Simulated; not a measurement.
# TiSi: from the formula to the lowest cell found

Given only the formula TiSi, which structure is lowest? The search draws trial cells, screens them on a coarse mesh and refines a short list.

Program: an electronic-structure code. Level of theory: DFT PBE, scalar-relativistic, plane waves, PAW, unless a step names another level. These are calculated values, not measurements.

11 further runs of the same task are left out: 11 set aside as unsound or not needed.

## (1) The formula and the candidates

Pauling electronegativities: Ti 1.54, Si 1.90 (spread 0.36). The formula balances with common oxidation states: Ti +4, Si -4, a formal count that means little at so small a spread. Tabulated atomic sizes suggest about 14 Å³/atom. 24 candidates were drawn, by swapping species into database cells of other compounds, at random by space group and Wyckoff sites, or by hand, as the table says:

| name | made from | space group no. | Wyckoff sites | atoms (primitive cell) | V (Å³/atom) |
| --- | --- | --- | --- | --- | --- |
| c01 | built by hand: CrB (B33) | 63 | Ti 4c; Si 4c | 4 | 14.7 |
| c02 | database cell of CdTe | 216 | Ti 4a; Si 4d | 2 | 17.8 |
| c03 | database cell of YSb | 225 | Ti 4b; Si 4a | 2 | 16.2 |
| c04 | random | 65 | Ti 2b; Si 2a | 2 | 16.7 |
| c05 | random | 198 | Ti 4a; Si 4a | 8 | 15.5 |
| c06 | database cell of MnIr | 123 | Ti 1d; Si 1a | 2 | 14.7 |
| c07 | built by hand: MoB | 141 | Ti 8e; Si 8e | 8 | 14.4 |
| c08 | random | 136 | Ti 4c; Si 4g | 8 | 17.0 |
| c09 | database cell of AlRe | 129 | Ti 2c; Si 2c | 4 | 12.8 |
| c10 | built by hand: MnP (B31) | 62 | Ti 4c; Si 4c | 8 | 14.3 |
| c11 | random | 221 | Ti 1a; Si 1b | 2 | 17.1 |
| c12 | database cell of MgAg | 221 | Ti 1b; Si 1a | 2 | 13.9 |
| c13 | random | 63 | Ti 4c; Si 4c | 4 | 14.6 |
| c14 | random | 160 | Ti 3a; Si 3a | 2 | 14.2 |
| c15 | built by hand: CsCl (B2) | 221 | Ti 1a; Si 1b | 2 | 14.0 |
| c16 | database cell of CdAg | 38 | Ti 2a; Si 2b | 2 | 12.6 |
| c17 | random | 123 | Ti 1a; Si 1b | 2 | 16.4 |
| c18 | database cell of HoBi | 225 | Ti 4a; Si 4b | 2 | 16.0 |
| c19 | random | 99 | Ti 1b; Si 1a | 2 | 17.6 |
| c20 | random | 191 | Ti 2d; Si 2e | 4 | 18.2 |
| c21 | built by hand: FeB (B27) | 62 | Ti 4c; Si 4c | 8 | 14.9 |
| c22 | built by hand: FeSi (B20) | 198 | Ti 4a; Si 4a | 8 | 14.0 |
| c23 | database cell of VW | 65 | Ti 2a; Si 2c | 2 | 13.8 |
| c24 | database cell of ZrTe | 194 | Ti 2a; Si 2c | 4 | 12.9 |

## (2) Screening run of c01

The input, input.yaml:

```yaml
crystal:
  lattice:
    - [1.75, -4.625, 0.0]
    - [1.75, 4.625, 0.0]
    - [0.0, 0.0, 3.63]
  atoms:
    - { symbol: Ti, position: [0.143, 0.857, 0.25] }
    - { symbol: Ti, position: [0.857, 0.143, 0.75] }
    - { symbol: Si, position: [0.575, 0.425, 0.75] }
    - { symbol: Si, position: [0.425, 0.575, 0.25] }
basis:
  ecutwfc: 420
kpoints:
  mp_grid: { grid: [6, 6, 5] }
hamiltonian:
  xc: pbe
scf:
  occupations: { method: gaussian, width: 0.2 }
  lower_state_search: "off"
output:
  forces: true
  stress: true
  eigenvalues: true
relax:
  adjacent_minimum: "off"
  f_tol: 0.08
  max_steps: 16
  cell: { stress_tol: 0.8 }
```

Launch:

```console
> dft run input.yaml --threads 1 --pin off --max-ram 2560MiB --backend cpu --events-out ev --progress --plain --runs-dir out
```

Output:

```text
Warning: RAYON_NUM_THREADS=4 ignored (pool sized by the plan → 1); use --threads N
Engine: dft, x86_64-unknown-linux-gnu
Pseudopotentials: kind: paw
Pseudopotential: Ti, paw, valence charge 12, recommended cutoff 420 eV (normal), Ti.paw
Pseudopotential: Si, paw, valence charge 4, recommended cutoff 420 eV (normal), Si.paw
Functional definition: PBE
  parameter kappa = 0.804
  parameter beta = 0.06672455060314922
  exchange = pbe_x(kappa = kappa, mu = beta*pi^2/3)
  correlation = pbe_c(beta = beta)
Crystal: 4 atoms, lattice volume = 58.761 Å³
Basis set: ecut = 420 eV, 1167 PW (Γ), exchange–correlation on 72×72×50 points (8 copies of the dense FFT grid, shifted against one another)
Bands: 20, of which v1, the nominal top of the filled ones, is band 16 counted from 1 (15 counted from 0)
Symmetry: 8 space group operations
Space group: Cmcm (ITA 63), of the structure as read, at distance tolerance 3.9e-5 Å
k-points: 39 of 180
Non-local potential: Ti, projectors of the file, l = 0: 3, l = 1: 2, l = 2: 3, l = 3: 1
Non-local potential: Si, projectors of the file, l = 0: 2, l = 1: 2, l = 2: 2
PAW form: soft (Blöchl's): semilocal exchange-correlation on the pseudo side does not see the compensation charge
PAW one-centre angular grid: Ti, 590 points (default); XC on 64 Gauss nodes
PAW one-centre angular grid: Si, 110 points (default); XC on 64 Gauss nodes
Initial density: superposition of atomic densities (neutral atoms: chi_scale 0, normalization atom), corrected by the library's trained network
Initial wavefunctions: pseudopotential atomic-orbital guess
Functional: x = pbe(κ = 0.804, μ = 0.2195149727645171), c = pbe(β = 0.06672455060314922)
SCF iter   1: F=—  HF=-6273.924291 eV  |F-HF|=—  |Δ(HF+E_count)|=         —  Δρ=3.46e-3  dr2=1.29e-2  ethr=1.77e-3  ⟨swp⟩=4.8  Hψ=3599  notcnv=0
preconditioner: auto → Kerker (q_TF=auto, 2.465 Å⁻¹)  [metal: Δε(μ)=0.074 eV  Ē_g=5.397 eV  σ=0.200 eV  W_gap=0.20  n_scr=12 (ndim 8)  ℏωp=19.4 eV  f_vac=0.000  D(μ)=1.78/eV (n_scr^D=12)]
SCF iter   2: F=—  HF=-6273.922127 eV  |F-HF|=—  |Δ(HF+E_count)|=   2.16e-3  Δρ=1.51e-3  dr2=2.41e-3  ethr=4.04e-5  ⟨swp⟩=1.6  Hψ=1118  notcnv=0
SCF iter   3: F=—  HF=-6273.921722 eV  |F-HF|=—  |Δ(HF+E_count)|=   4.06e-4  Δρ=5.71e-4  dr2=3.87e-4  ethr=7.54e-6  ⟨swp⟩=2.3  Hψ=1042  notcnv=0
SCF iter   4: F=—  HF=-6273.921644 eV  |F-HF|=—  |Δ(HF+E_count)|=   7.77e-5  Δρ=1.42e-4  dr2=1.50e-5  ethr=1.21e-6  ⟨swp⟩=2.0  Hψ=1069  notcnv=0
SCF iter   5: F=—  HF=-6273.921637 eV  |F-HF|=—  |Δ(HF+E_count)|=   6.90e-6  Δρ=3.10e-5  dr2=3.96e-7  ethr=4.70e-8  ⟨swp⟩=2.0  Hψ=1051  notcnv=0
SCF iter   6: F=-6273.921637 eV  HF=-6273.921637 eV  |F-HF|=1.55e-9  |Δ(HF+E_count)|=   3.45e-8  Δρ=5.66e-6  dr2=1.64e-8  ethr=3.13e-10  ⟨swp⟩=5.6  Hψ=3234  notcnv=0
SCF 1 converged in 6 iterations: F = -6273.921637 eV  dr2 = 1.64e-8
relax step   1: F+E_penalty+E_count = -6273.92163717 eV  Δ(F+E_penalty+E_count) = +0.000e0 eV  max|allowed force component| = 1.375e0 eV/Å  Δτ_max = 0.0000 Å  P = +3.642 GPa  Ω = 58.761 Å³  (6 SCF iters, dr2 threshold 1.00e-7 eV, accepted)
Crystal: 4 atoms, lattice volume = 59.196 Å³
Basis set: ecut = 420 eV, 1163 PW (Γ), exchange–correlation on 72×72×50 points (8 copies of the dense FFT grid, shifted against one another)
Initial density: handed on by an earlier stage of this run
Initial wavefunctions: those handed on with the density
iter 1 solved again at ethr=3.16e-4 eV; its pass at ethr=3.10e-3 eV (dr2=1.01e-1 eV) is discarded
SCF iter   1: F=—  HF=-6274.048780 eV  |F-HF|=—  |Δ(HF+E_count)|=         —  Δρ=7.21e-3  dr2=9.99e-2  ethr=3.16e-4  ⟨swp⟩=1.0  Hψ=4411  notcnv=0
preconditioner: auto → Kerker (q_TF=auto, 2.462 Å⁻¹)  [metal: Δε(μ)=0.047 eV  Ē_g=5.351 eV  σ=0.200 eV  W_gap=0.13  n_scr=12 (ndim 8)  ℏωp=19.3 eV  f_vac=0.000  D(μ)=1.34/eV (n_scr^D=8)]
SCF iter   2: F=—  HF=-6274.032112 eV  |F-HF|=—  |Δ(HF+E_count)|=   1.67e-2  Δρ=4.26e-3  dr2=3.86e-2  ethr=3.12e-4  ⟨swp⟩=1.3  Hψ=804  notcnv=0
SCF iter   3: F=—  HF=-6274.021299 eV  |F-HF|=—  |Δ(HF+E_count)|=   1.08e-2  Δρ=1.29e-3  dr2=1.78e-3  ethr=1.21e-4  ⟨swp⟩=2.0  Hψ=1067  notcnv=0
SCF iter   4: F=—  HF=-6274.020860 eV  |F-HF|=—  |Δ(HF+E_count)|=   4.39e-4  Δρ=4.17e-4  dr2=1.30e-4  ethr=5.57e-6  ⟨swp⟩=2.2  Hψ=1132  notcnv=0
SCF iter   5: F=—  HF=-6274.020815 eV  |F-HF|=—  |Δ(HF+E_count)|=   4.44e-5  Δρ=8.71e-5  dr2=4.83e-6  ethr=4.06e-7  ⟨swp⟩=2.1  Hψ=1061  notcnv=0
SCF iter   6: F=-6274.020814 eV  HF=-6274.020814 eV  |F-HF|=9.12e-9  |Δ(HF+E_count)|=   1.12e-6  Δρ=1.83e-5  dr2=1.30e-7  ethr=1.25e-9  ⟨swp⟩=4.0  Hψ=3904  notcnv=0
SCF 2 converged in 6 iterations: F = -6274.020814 eV  dr2 = 1.30e-7
relax step   2: F+E_penalty+E_count = -6274.02081432 eV  Δ(F+E_penalty+E_count) = -9.918e-2 eV  max|allowed force component| = 6.040e-1 eV/Å  Δτ_max = 0.0369 Å  P = +1.421 GPa  Ω = 59.196 Å³  energy of the carried Pulay correction = -6.881e-5 eV  (6 SCF iters, dr2 threshold 4.00e-7 eV, accepted)
Crystal: 4 atoms, lattice volume = 59.784 Å³
Basis set: ecut = 420 eV, 1171 PW (Γ), exchange–correlation on 72×72×50 points (8 copies of the dense FFT grid, shifted against one another)
iter 1 solved again at ethr=1.92e-5 eV; its pass at ethr=3.10e-3 eV (dr2=6.14e-3 eV) is discarded
SCF iter   1: F=—  HF=-6274.049817 eV  |F-HF|=—  |Δ(HF+E_count)|=         —  Δρ=2.87e-3  dr2=6.01e-3  ethr=1.92e-5  ⟨swp⟩=1.0  Hψ=4395  notcnv=0
preconditioner: auto → Kerker (q_TF=auto, 2.458 Å⁻¹)  [metal: Δε(μ)=0.065 eV  Ē_g=5.315 eV  σ=0.200 eV  W_gap=0.18  n_scr=12 (ndim 8)  ℏωp=19.2 eV  f_vac=0.000  D(μ)=1.42/eV (n_scr^D=8)]
SCF iter   2: F=—  HF=-6274.048642 eV  |F-HF|=—  |Δ(HF+E_count)|=   1.18e-3  Δρ=1.55e-3  dr2=1.64e-3  ethr=1.88e-5  ⟨swp⟩=2.3  Hψ=980  notcnv=0
SCF iter   3: F=—  HF=-6274.048208 eV  |F-HF|=—  |Δ(HF+E_count)|=   4.34e-4  Δρ=4.57e-4  dr2=1.72e-4  ethr=5.13e-6  ⟨swp⟩=2.0  Hψ=1047  notcnv=0
SCF iter   4: F=—  HF=-6274.048169 eV  |F-HF|=—  |Δ(HF+E_count)|=   3.86e-5  Δρ=1.02e-4  dr2=9.19e-6  ethr=5.38e-7  ⟨swp⟩=2.0  Hψ=1094  notcnv=0
SCF iter   5: F=—  HF=-6274.048167 eV  |F-HF|=—  |Δ(HF+E_count)|=   2.06e-6  Δρ=2.80e-5  dr2=6.22e-7  ethr=2.87e-8  ⟨swp⟩=2.0  Hψ=1050  notcnv=0
SCF iter   6: F=-6274.048167 eV  HF=-6274.048167 eV  |F-HF|=1.06e-8  |Δ(HF+E_count)|=   1.01e-7  Δρ=6.32e-6  dr2=2.25e-8  ethr=1.25e-9  ⟨swp⟩=5.2  Hψ=3243  notcnv=0
SCF 3 converged in 6 iterations: F = -6274.048167 eV  dr2 = 2.25e-8
relax step   3: F+E_penalty+E_count = -6274.04816707 eV  Δ(F+E_penalty+E_count) = -2.735e-2 eV  max|allowed force component| = 5.455e-2 eV/Å  Δτ_max = 0.0383 Å  P = -0.066 GPa  Ω = 59.784 Å³  energy of the carried Pulay correction = -1.611e-4 eV  (6 SCF iters, dr2 threshold 4.00e-7 eV, accepted)
Initial wavefunctions: pseudopotential atomic-orbital guess (no wavefunctions were taken with the density)
iter 1 solved again at ethr=6.10e-8 eV; its pass at ethr=3.10e-3 eV (dr2=1.95e-5 eV) is discarded
SCF iter   1: F=—  HF=-6274.048315 eV  |F-HF|=—  |Δ(HF+E_count)|=         —  Δρ=1.23e-4  dr2=2.30e-7  ethr=6.10e-8  ⟨swp⟩=3.1  Hψ=5715  notcnv=0
preconditioner: auto → Kerker (q_TF=auto, 2.458 Å⁻¹)  [metal: Δε(μ)=0.065 eV  Ē_g=5.332 eV  σ=0.200 eV  W_gap=0.18  n_scr=12 (ndim 8)  ℏωp=19.2 eV  f_vac=0.000  D(μ)=1.42/eV (n_scr^D=8)]
SCF iter   2: F=—  HF=-6274.048340 eV  |F-HF|=—  |Δ(HF+E_count)|=   2.47e-5  Δρ=6.24e-5  dr2=6.40e-8  ethr=7.19e-10  ⟨swp⟩=1.9  Hψ=880  notcnv=0
iter 3 did not close the SCF: its close was put off for the readings that it lacked (scf_convergence_deferred on its scf_iter line)
SCF iter   3: F=-6274.048345 eV  HF=-6274.048345 eV  |F-HF|=1.09e-9  |Δ(HF+E_count)|=   5.88e-6  Δρ=1.36e-6  dr2=1.67e-9  ethr=2.00e-10  ⟨swp⟩=1.1  Hψ=796  notcnv=0
iter 4 did not close the SCF: its close was put off for the readings that it lacked (scf_convergence_deferred on its scf_iter line)
SCF iter   4: F=-6274.048345 eV  HF=-6274.048345 eV  |F-HF|=1.99e-10  |Δ(HF+E_count)|=  6.47e-10  Δρ=8.26e-7  dr2=3.94e-10  ethr=5.21e-12  ⟨swp⟩=2.1  Hψ=1097  notcnv=0
iter 5 did not close the SCF: its close was put off for the readings that it lacked (scf_convergence_deferred on its scf_iter line)
SCF iter   5: F=-6274.048345 eV  HF=-6274.048345 eV  |F-HF|=2.27e-11  |Δ(HF+E_count)|=  3.47e-10  Δρ=2.36e-7  dr2=5.37e-11  ethr=1.23e-12  ⟨swp⟩=2.6  Hψ=1211  notcnv=0
SCF iter   6: F=-6274.048345 eV  HF=-6274.048345 eV  |F-HF|=0.00e0  |Δ(HF+E_count)|=  9.09e-13  Δρ=6.88e-8  dr2=1.60e-12  ethr=1.00e-12  ⟨swp⟩=1.9  Hψ=1867  notcnv=0
SCF 4 converged in 6 iterations: F = -6274.048345 eV  dr2 = 1.60e-12
relax step   4: F+E_penalty+E_count = -6274.04834541 eV  Δ(F+E_penalty+E_count) = -1.783e-4 eV  max|allowed force component| = 5.458e-2 eV/Å  Δτ_max = 0.0000 Å  P = -0.064 GPa  Ω = 59.784 Å³  stress off target by 3.02e-1 GPa  SCF on the basis re-selected at this cell (its energy is not comparable with the rows above)  (6 SCF iters)
basis re-selected at this cell: Δ(F+E_penalty+E_count) = -1.783e-4 eV, ΔP = +0.002 GPa vs the last step (what re-selecting the basis moved, of the pressure what is left beyond the Pulay correction that the steps carried, after the strain that the cell walked since its last selection, with what the two solves' SCF thresholds leave and, on support functions, any second-order correction that the steps lacked; it is no measure of the basis error at this ecutwfc). This SCF's stress stands 3.02e-1 GPa from its target on what of the cell is left free (relax.cell.stress_tol is 8.00e-1 GPa) and its largest allowed force component is 5.46e-2 eV/Å (relax.f_tol is 8.00e-2 eV/Å): within both
SCF converged after 6 iterations
Free energy (F): -6274.048345 eV
Harris-Foulkes:  -6274.048345 eV  (|F-HF|=0.00e0)
Internal energy: -6274.020019 eV  (E = F + TS)
E sigma→0 (E₀):  -6274.034182 eV
Entropy (-TS):   -0.028326 eV (-7.082 meV/atom)
Fermi energy:    12.885155 eV
--- Per-component energies (eV) ---
  E_band       = -277.704041
  E_kinetic    = 632.337271
  E_local      = -1868.691692  (includes V_loc(G=0)·N_el)
  E_nonlocal   = 67.998125
  E_hartree    = 790.528763
  E_xc         = -309.612921
  E_vxc        = -343.211618  (∫ρ·V_xc dr)
  E_paw        = -3121.174347  (= ΣΔE_a)
  E_vpaw       = -347.193903  (= ΣTr[D̂ρ^β])
  E_aug_tail   = 0.000261  (compensation charges beyond the density's cutoff)
  E_ewald      = -2465.405479
  E_smearing   = -0.028326  (= −TS)
  E_closure    = -0.000000  (closes the sum)
  Σ components = -6274.048345   (vs F -6274.048345, Δ=0.00e0)
--- Forces (eV/Å), atoms counted from 1 ---
  atom   1  Ti     0.00000000     0.01998899    -0.00000000
  atom   2  Ti     0.00000000    -0.01998899     0.00000000
  atom   3  Si     0.00000000    -0.05457575    -0.00000000
  atom   4  Si     0.00000000     0.05457575     0.00000000
  max |Σ_I F_I| component: 0.00e0 eV/Å
--- Stress (GPa, compression-positive) ---
       -0.301517       0.000000       0.000000
        0.000000       0.015188      -0.000000
        0.000000      -0.000000       0.094342
  P = ⅓ Tr σ = -0.0640 GPa (-0.640 kbar)
--- Band table (eV; the first three rows and the last of 39) ---
  k-point 0: bands = ["-43.9621", "-43.9257", "-20.3134", "-20.2755", "-20.2467", "-20.1940", "-20.1729", "-20.1359", "0.9568", "6.2674", "9.0308", "10.4977", "10.6674", "10.8558", "12.1635", "13.1965", "13.3021", "13.5398", "13.8236", "14.3332"]
  k-point 1: bands = ["-43.9576", "-43.9281", "-20.2967", "-20.2853", "-20.2401", "-20.1991", "-20.1974", "-20.1495", "1.4147", "6.2497", "8.4964", "9.3278", "10.7531", "11.6706", "11.8004", "12.1685", "13.2856", "13.8277", "14.3203", "14.4232"]
  k-point 2: bands = ["-43.9468", "-43.9356", "-20.2925", "-20.2742", "-20.2294", "-20.2242", "-20.2079", "-20.1876", "2.7279", "4.6861", "8.6150", "9.8331", "10.5247", "10.7243", "11.1534", "11.2068", "14.3356", "14.4054", "14.6558", "14.6751"]
  k-point 38: bands = ["-43.9435", "-43.9388", "-20.3435", "-20.3341", "-20.2290", "-20.2033", "-20.1562", "-20.1526", "3.2141", "5.0560", "6.9098", "8.6135", "11.3275", "11.4980", "11.5942", "12.3253", "13.0493", "13.8334", "13.8864", "14.2983"]
--- Relaxed structure (3 steps of the walk, 3 accepted, 1 SCFs on fresh bases) ---
  F+E_penalty+E_count = -6274.04834541 eV   max|allowed force component| = 5.458e-2 eV/Å   (the final SCF, on the basis selected at the relaxed cell)
  cell:  # Å, volume = 59.7841 Å³
    - [1.7655078906124766, -4.701738448993345, 0.0]
    - [1.7655078906124766, 4.701738448993345, 0.0]
    - [0.0, 0.0, 3.601035334030586]
  atoms:
    - { symbol: Ti, position: [0.1449191814129841, 0.8550808185870159, 0.24999999999999997] }
    - { symbol: Ti, position: [0.8550808185870159, 0.1449191814129841, 0.75] }
    - { symbol: Si, position: [0.5829267091713088, 0.4170732908286911, 0.75] }
    - { symbol: Si, position: [0.4170732908286911, 0.5829267091713088, 0.24999999999999997] }
```

Wall time 15 s (1 thread of Intel Xeon at 2.70GHz, shared host); peak memory 0.39 GiB.

The steps of the relaxation:

| step | E - E(step 1) (eV/cell) | largest force component (eV/Å) | pressure (GPa) | volume (Å³) |
| --- | --- | --- | --- | --- |
| 1 | 0.0000 | 1.3754 | 3.64 | 58.76 |
| 2 | -0.0992 | 0.6040 | 1.42 | 59.20 |
| 3 | -0.1265 | 0.0546 | -0.07 | 59.78 |
| 4 | -0.1267 | 0.0546 | -0.06 | 59.78 |

Step 1 is the start. Step 4 repeats the geometry before it on a plane-wave basis chosen anew for that cell, so its energy need not be comparable with the rows above.

Lengths and angles in the start's conventional setting:

|  | before | after | change |
| --- | --- | --- | --- |
| a (Å) | 3.500 | 3.531 | +0.9 % |
| b (Å) | 9.250 | 9.403 | +1.7 % |
| c (Å) | 3.630 | 3.601 | -0.8 % |
| volume (Å³/atom) | 14.69 | 14.95 | +1.7 % |
| shortest distance (Å) | 2.285 | 2.382 | +4.3 % |
| space group (0.01 Å) | Cmcm | Cmcm | same |

Forces and stress were held to the start's 8 operations: a distortion of lower symmetry was not tested.

## (3) Screening run of c06

The input, input.yaml:

```yaml
crystal:
  lattice:
    - [2.80182111, 0.0, 0.0]
    - [0.0, 2.80182111, 0.0]
    - [0.0, 0.0, 3.74446851]
  atoms:
    - { symbol: Ti, position: [0.5, 0.5, 0.5] }
    - { symbol: Si, position: [0.0, 0.0, 0.0] }
basis:
  ecutwfc: 420
kpoints:
  mp_grid: { grid: [7, 7, 5] }
hamiltonian:
  xc: pbe
scf:
  occupations: { method: gaussian, width: 0.2 }
  lower_state_search: "off"
output:
  forces: true
  stress: true
  eigenvalues: true
relax:
  adjacent_minimum: "off"
  f_tol: 0.08
  max_steps: 16
  cell: { stress_tol: 0.8 }
```

Launch:

```console
> dft run input.yaml --threads 1 --pin off --max-ram 2560MiB --backend cpu --events-out ev --progress --plain --runs-dir out
```

Output, shortened:

```text
Warning: RAYON_NUM_THREADS=4 ignored (pool sized by the plan → 1); use --threads N
[...]
Pseudopotentials: kind: paw
Pseudopotential: Ti, paw, valence charge 12, recommended cutoff 420 eV (normal), Ti.paw
Pseudopotential: Si, paw, valence charge 4, recommended cutoff 420 eV (normal), Si.paw
Functional definition: PBE
[...]
Crystal: 2 atoms, lattice volume = 29.395 Å³
[...]
  cell:  # Å, volume = 28.8907 Å³
    - [2.7493858707873344, -8.742330688195934e-35, -3.0051761740673523e-35]
    - [-8.742330688195934e-35, 2.7493858707873344, 4.371165344097967e-35]
    - [7.667368319299594e-35, 5.841804433752072e-35, 3.8219622329796956]
  atoms:
    - { symbol: Ti, position: [0.49999999999999994, 0.49999999999999994, 0.49999999999999994] }
    - { symbol: Si, position: [1.7184626255343222e-35, 4.296156563835806e-35, 1.2456671945848027e-35] }
```

Run time: 3.2 s. Hardware: 1 thread of Intel Xeon at 2.70GHz, shared host; peak memory 0.33 GiB.

Relaxation path:

| step | energy from step 1 (eV/cell) | largest force component (eV/Å) | pressure (GPa) | volume (Å³) |
| --- | --- | --- | --- | --- |
| 1 | 0.0000 | 0.0000 | -1.66 | 29.39 |
| 2 | -0.0133 | 0.0000 | 0.19 | 28.89 |
| 3 | -0.0132 | 0.0000 | 0.19 | 28.89 |

Step 1 is the start. Step 3 repeats the geometry before it on a plane-wave basis chosen anew for that cell, so its energy need not be comparable with the rows above.

|  | before | after | change |
| --- | --- | --- | --- |
| a (Å) | 2.802 | 2.749 | -1.9 % |
| b (Å) | 2.802 | 2.749 | -1.9 % |
| c (Å) | 3.744 | 3.822 | +2.1 % |
| volume (Å³/atom) | 14.70 | 14.45 | -1.7 % |
| shortest distance (Å) | 2.726 | 2.726 | 0.0 % |
| space group (0.01 Å) | P4/mmm | P4/mmm | same |

The run keeps the 16 symmetry operations of the start, so it could not have lowered the symmetry.

## (4) Screening run of c12

Changes to input.yaml since step 3:

```diff
@@ -2,5 +2,5 @@
   lattice:
-    - [2.80182111, 0.0, 0.0]
-    - [0.0, 2.80182111, 0.0]
-    - [0.0, 0.0, 3.74446851]
+    - [3.02918707, 0.0, 0.0]
+    - [0.0, 3.02918707, 0.0]
+    - [0.0, 0.0, 3.02918707]
   atoms:
@@ -11,3 +11,3 @@
 kpoints:
-  mp_grid: { grid: [7, 7, 5] }
+  mp_grid: { grid: [6, 6, 6] }
 hamiltonian:
```

Launch:

```console
> dft run input.yaml --threads 1 --pin off --max-ram 2560MiB --backend cpu --events-out ev --progress --plain --runs-dir out
```

Output, shortened:

```text
Warning: RAYON_NUM_THREADS=4 ignored (pool sized by the plan → 1); use --threads N
[...]
Pseudopotentials: kind: paw
Pseudopotential: Ti, paw, valence charge 12, recommended cutoff 420 eV (normal), Ti.paw
Pseudopotential: Si, paw, valence charge 4, recommended cutoff 420 eV (normal), Si.paw
Functional definition: PBE
[...]
Crystal: 2 atoms, lattice volume = 27.796 Å³
[...]
  F+E_penalty+E_count = -3136.07457632 eV   max|allowed force component| = 4.355e-30 eV/Å   (the final SCF, on the basis selected at the relaxed cell)
  cell:  # Å, volume = 30.2949 Å³
    - [3.117381889273295, -5.015442563508426e-34, -2.5679065925163143e-34]
    - [-5.015442563508426e-34, 3.117381889273295, -1.2839532962581572e-34]
    - [0.0, -1.2839532962581572e-34, 3.117381889273295]
  atoms:
    - { symbol: Ti, position: [0.5, 0.5, 0.5] }
    - { symbol: Si, position: [1.2868893973670072e-85, -3.973693890229178e-36, -3.973693890229178e-36] }
```

Wall time 3.6 s (1 thread of Intel Xeon at 2.70GHz, shared host); peak memory 0.32 GiB.

Relaxation path:

```
step  energy from step 1 (eV/cell)  largest force component (eV/Å)  pressure (GPa)  volume (Å³)
   1                        0.0000                          0.0000           12.55        27.80
   2                       -0.0944                          0.0000            0.23        30.29
   3                       -0.0950                          0.0000            0.26        30.29
```

Step 1 is the start. Step 3 repeats the geometry before it on a plane-wave basis chosen anew for that cell, so its energy need not be comparable with the rows above.

|  | before | after | change |
| --- | --- | --- | --- |
| a (Å) | 3.029 | 3.117 | +2.9 % |
| b (Å) | 3.029 | 3.117 | +2.9 % |
| c (Å) | 3.029 | 3.117 | +2.9 % |
| volume (Å³/atom) | 13.90 | 15.15 | +9.0 % |
| shortest distance (Å) | 2.623 | 2.700 | +2.9 % |
| space group (0.01 Å) | Pm-3m | Pm-3m | same |

Forces and stress were held to the start's 48 operations: a distortion of lower symmetry was not tested.

(Continued in part 2 of 3.)
